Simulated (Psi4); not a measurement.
# revPBE/def2-SVPD run of ZnH2S (SMILES [SH][ZnH])

Aim: the energy change on altering one bond length of ZnH2S at revPBE/def2-SVPD, from 2 runs. 

Program for the calculation: Psi4 1.11.

2 further runs of the same task are left out: 1 that didn't finish, 1 set aside as unsound or not needed.

## 1. The structure to begin with

The species is ZnH2S (4 atoms), meant as a singlet with charge 0. As SMILES, `[SH][ZnH]`. The coordinates come from a PBE0-D4/def2-TZVP relaxation.

Bond lengths: S1–Zn2 2.172 Å, S1–H3 1.345 Å, Zn2–H4 1.532 Å. Angles: S1–Zn2–H4 179.1°, Zn2–S1–H3 92.7°.

## 2. A single-point energy at revPBE/def2-SVPD

job.json

```json
{
 "schema_name": "qcschema_input",
 "schema_version": 1,
 "molecule": {
  "schema_name": "qcschema_molecule",
  "schema_version": 2,
  "symbols": ["S", "Zn", "H", "H"],
  "geometry": [-0.14909939, -2.77562973, 0.5837364, -0.64364072, 1.06504964, -0.77856716, 1.92581989, -2.16335847, 1.91769407, -1.02801101, 3.75998807, -1.76122475],
  "molecular_charge": 0,
  "molecular_multiplicity": 1,
  "fix_symmetry": "c1",
  "fix_com": true,
  "fix_orientation": true
 },
 "driver": "energy",
 "model": {
  "method": "revpbe",
  "basis": "def2-SVPD"
 },
 "keywords": {
  "reference": "rks",
  "puream": true,
  "e_convergence": 1e-09,
  "d_convergence": 1e-08,
  "scf_type": "pk",
  "dft_radial_points": 99,
  "dft_spherical_points": 590,
  "scf_properties": ["WIBERG_LOWDIN_INDICES", "MAYER_INDICES", "DIPOLE"]
 }
}
```

Run with:

```
$ psi4 --qcschema job.json -n 1 --memory 1600MB
```

stdout:

```text
[...]
  Running in c1 symmetry.
[...]
  Nuclear repulsion =  142.095423634156958
[...]
  Multiplicity = 1
[...]
  Nalpha       = 24
  Nbeta        = 24
[...]
    Number of basis functions: 77
[...]
   @RKS iter   1: -2176.05063090572867   -7.18238e-01   3.09713e-02 DIIS/ADIIS
[...]
   @RKS iter  13: -2178.24028899627956   -1.50067e-11   7.06323e-09 DIIS
[...]
    Orbital Energies [Eh]
    ---------------------
    Doubly Occupied:
       1A   -345.777082     2A    -88.046704     3A    -41.719033
       4A    -36.793657     5A    -36.793118     6A    -36.793004
       7A     -7.676368     8A     -5.698150     9A     -5.694361
      10A     -5.689617    11A     -4.651448    12A     -3.084403
      13A     -3.082567    14A     -3.082358    15A     -0.651271
      16A     -0.457868    17A     -0.440868    18A     -0.437750
      19A     -0.435508    20A     -0.435285    21A     -0.357986
      22A     -0.310419    23A     -0.264655    24A     -0.225952
[...]
  @RKS Final Energy: -2178.24028899627956
   => Energetics <=
    Nuclear Repulsion Energy =            142.0954236341569583
    One-Electron Energy =               -3314.8977553776007881
    Two-Electron Energy =                1091.8503048592760933
    DFT Exchange-Correlation Energy =     -97.2882621121114255
    Empirical Dispersion Energy =           0.0000000000000000
    VV10 Nonlocal Energy =                  0.0000000000000000
    Total Energy =                      -2178.2402889962795598
[...]
 Multipole Moments:
 ------------------------------------------------------------------------------------
     Multipole            Electronic (a.u.)      Nuclear  (a.u.)        Total (a.u.)
 ------------------------------------------------------------------------------------
 L = 1.  Multiply by 2.5417464519 to convert [e a0] to [Debye]
 Dipole X            :         20.9474106          -20.7970030            0.1504076
 Dipole Y            :         11.3012112          -10.8619569            0.4392543
 Dipole Z            :         13.8539807          -13.8607631           -0.0067824
 Magnitude           :                                                    0.4643413
[...]
```

The result, in JSON:

```text
{
 "driver": "energy",
 "model": {
  "method": "revpbe",
  "basis": "def2-SVPD"
 },
 "success": true,
 "return_result": -2178.2402889962796,
 "properties": {
  "calcinfo_nbasis": 77,
  "calcinfo_nmo": 77,
  "calcinfo_nalpha": 24,
  "calcinfo_nbeta": 24,
  "calcinfo_natom": 4,
  "nuclear_repulsion_energy": 142.09542363415696,
  "return_energy": -2178.2402889962796,
  "scf_one_electron_energy": -3314.897755377601,
  "scf_two_electron_energy": 1091.850304859276,
  "scf_xc_energy": -97.28826211211143,
  "scf_dipole_moment": [0.1504076178367093, 0.43925434849484546, -0.006782354662149714],
  "scf_total_energy": -2178.2402889962796,
  "scf_iterations": 13
 }
}
```

It took 11 s on 1 thread of Intel Xeon Platinum 8259CL at 2.50GHz (Skylake/Cascade Lake), shared host; peak memory 0.69 GiB.

## 3. The distorted shape: energy and gradient at revPBE/def2-SVPD

calc.inp

```
memory 1600 MB

molecule molecule1 {
  0 1
  S     -0.957300    -1.728000    -0.255820
  Zn    -1.219000     0.304400    -0.976720
  H      1.019100    -1.144800     1.014800
  H     -1.422400     1.730500    -1.496720
  symmetry c1
  no_reorient
  no_com
}

set {
  basis                def2-SVPD
  reference            rks
  puream               true
  e_convergence        1e-09
  d_convergence        1e-08
  scf_type             pk
  dft_radial_points    99
  dft_spherical_points 590
}

result, w = gradient("revpbe", return_wfn=True)
oeprop(w, "MAYER_INDICES", "QUADRUPOLE", "DIPOLE")
```

Run with:

```
$ psi4 -i calc.inp -o calc.out -n 1
```

calc.out:

```text
[...]
  Running in c1 symmetry.
[...]
  Nuclear repulsion =  137.966004794112678
[...]
  Multiplicity = 1
[...]
  Nalpha       = 24
  Nbeta        = 24
[...]
    Number of basis functions: 77
[...]
   @RKS iter   1: -2175.62296667264309   -5.12751e-01   3.16071e-02 ADIIS/DIIS
[...]
   @RKS iter  16: -2178.12256547924608   -2.27374e-12   8.97167e-10 DIIS
[...]
    Orbital Energies [Eh]
    ---------------------
    Doubly Occupied:
       1A   -345.779009     2A    -88.075769     3A    -41.720948
       4A    -36.795624     5A    -36.795170     6A    -36.794740
       7A     -7.700923     8A     -5.726692     9A     -5.717860
      10A     -5.712835    11A     -4.653108    12A     -3.085965
      13A     -3.084298    14A     -3.083962    15A     -0.621097
      16A     -0.454083    17A     -0.441665    18A     -0.439358
      19A     -0.436571    20A     -0.436502    21A     -0.313542
      22A     -0.289492    23A     -0.266472    24A     -0.227370
[...]
  @RKS Final Energy: -2178.12256547924608
   => Energetics <=
    Nuclear Repulsion Energy =            137.9660047941126777
    One-Electron Energy =               -3306.4020389562483615
    Two-Electron Energy =                1087.4448740777652347
    DFT Exchange-Correlation Energy =     -97.1314053948753013
    Empirical Dispersion Energy =           0.0000000000000000
    VV10 Nonlocal Energy =                  0.0000000000000000
    Total Energy =                      -2178.1225654792460773
[...]
  -Total Gradient:
     Atom            X                  Y                   Z
    ------   -----------------  -----------------  -----------------
       1       -0.040017831962    -0.000458169370    -0.028700101192
       2       -0.001868900861    -0.008540323011     0.000889745868
       3        0.041357619467     0.009872992352     0.027199300935
       4        0.000531101139    -0.000877753447     0.000613338117
[...]
 Multipole Moments:
 ------------------------------------------------------------------------------------
     Multipole            Electronic (a.u.)      Nuclear  (a.u.)        Total (a.u.)
 ------------------------------------------------------------------------------------
 L = 1.  Multiply by 2.5417464519 to convert [e a0] to [Debye]
 Dipole X            :         98.8972036          -98.8139681            0.0832355
 Dipole Y            :         34.2958460          -33.8833563            0.4124897
 Dipole Z            :         63.9694237          -64.0175717           -0.0481479
 Magnitude           :                                                    0.4235494
 L = 2.  Multiply by 1.3450342976 to convert [e a0^2] to [Debye ang]
 Quadrupole XX       :       -243.0271901          222.4894420          -20.5377482
 Quadrupole XY       :        -41.9023749           41.8078612           -0.0945136
[...]
```

It took 17 s on 1 thread of Intel Xeon Platinum 8259CL at 2.50GHz (Skylake/Cascade Lake), shared host; peak memory 0.68 GiB.

## 4. Results

At revPBE/def2-SVPD:

```
                                                         quantity           value
                                        first shape: total energy  -2178.24029 Eh
                                       first shape: dipole moment          1.18 D
                                         first shape: HOMO energy        -6.15 eV
                                         first shape: LUMO energy        -1.43 eV
                                       first shape: HOMO–LUMO gap         4.72 eV
                                    distorted shape: total energy  -2178.12257 Eh
                                   distorted shape: dipole moment          1.08 D
                                     distorted shape: HOMO energy        -6.19 eV
                                     distorted shape: LUMO energy        -5.22 eV
                                   distorted shape: HOMO–LUMO gap         0.97 eV
                        distorted shape: largest force on an atom      2.596 eV/Å
energy change with the S1–H3 bond stretched from 1.345 to 2.421 Å        3.203 eV
```

In words: One bond (distorted shape) is far stretched, which a spin-restricted single reference describes badly; a broken-symmetry solution may lie lower. With the S1–H3 bond stretched from 1.345 to 2.421 Å the energy rises by 3.20 eV (309 kJ/mol). The first shape isn't relaxed at this level, so the change isn't measured from a minimum. A restricted reference can't describe the breaking bond well at this length.
